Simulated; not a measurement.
CH₃ClFNbO, SMILES [CH3][Nb](=[O])([F])[Cl], vertical energies of changing the electron count

Program: the DFT code, driven from Python.

The script reads `ch3clfnbo.xyz`:
```text
8

C    -0.92890   -0.77980   -0.15670
Nb    0.79350    0.51630    0.21870
O     2.16910   -0.53920    0.64100
F     0.48810    1.77110    1.71490
Cl    1.32740    1.77300   -1.76910
H    -1.89220   -0.09500   -0.10300
H    -1.00060   -1.54530    0.58890
H    -0.86430   -1.15820   -1.19060
```

Run as a notebook:

In [1]:
```python
import dft as az
```

In [2]:
```python
def energy(molecule, charge=0, unpaired=0):
    calc = (
        molecule.calculation()
        .basis(gaussian="def2-SVPD")
        .functional("hf")
        .scf(lower_state_search="light")
    )
    if charge:
        calc = calc.charge(charge)
    if unpaired:
        calc = calc.spin("collinear", total=unpaired)
    return calc.run(threads=1, pin="off").report["free_energy_ev"]
```

In [3]:
```python
geometry = az.Crystal.molecule_from_extxyz("ch3clfnbo.xyz")
```

In [4]:
```python
# delta-SCF style differences, no relaxation
parent = energy(geometry, 0, 0)
cation = energy(geometry, 1, 1)
print(f"E(N)   = {parent:.5f} eV")
print(f"E(N-1) = {cation:.5f} eV  (1 unpaired)")
print(f"vertical ionisation energy {cation - parent:.3f} eV")
```
```text
E(N)   = -19853.98161 eV
E(N-1) = -19843.86877 eV  (1 unpaired)
vertical ionisation energy 10.113 eV
```

At this unrelaxed geometry removing an electron costs 10.11 eV.

Notes:
- These settings explore the input space; basis and method may be short of convergence.
- The geometry is a force-field or estimated start, not a minimum of this method, and the basis set is short of its limit. All parts are taken at fixed geometry, without zero-point energy. At an unrelaxed start these energies can be a whole eV from those at the minimum, and a small affinity can change sign.
- def2 sets replace the cores of elements past krypton by effective core potentials.
- The expectation value of S² is noticeably off S(S+1) in at least one run, so that state is spin-contaminated.
- Hartree-Fock leaves correlation out, so bond, atomisation and ionisation energies come out well too low.
- Hardware and time: 58 s on 1 thread of Intel(R) Xeon(R) 6975P-C (Granite Rapids) (shared host), peak memory 0.74 GiB.
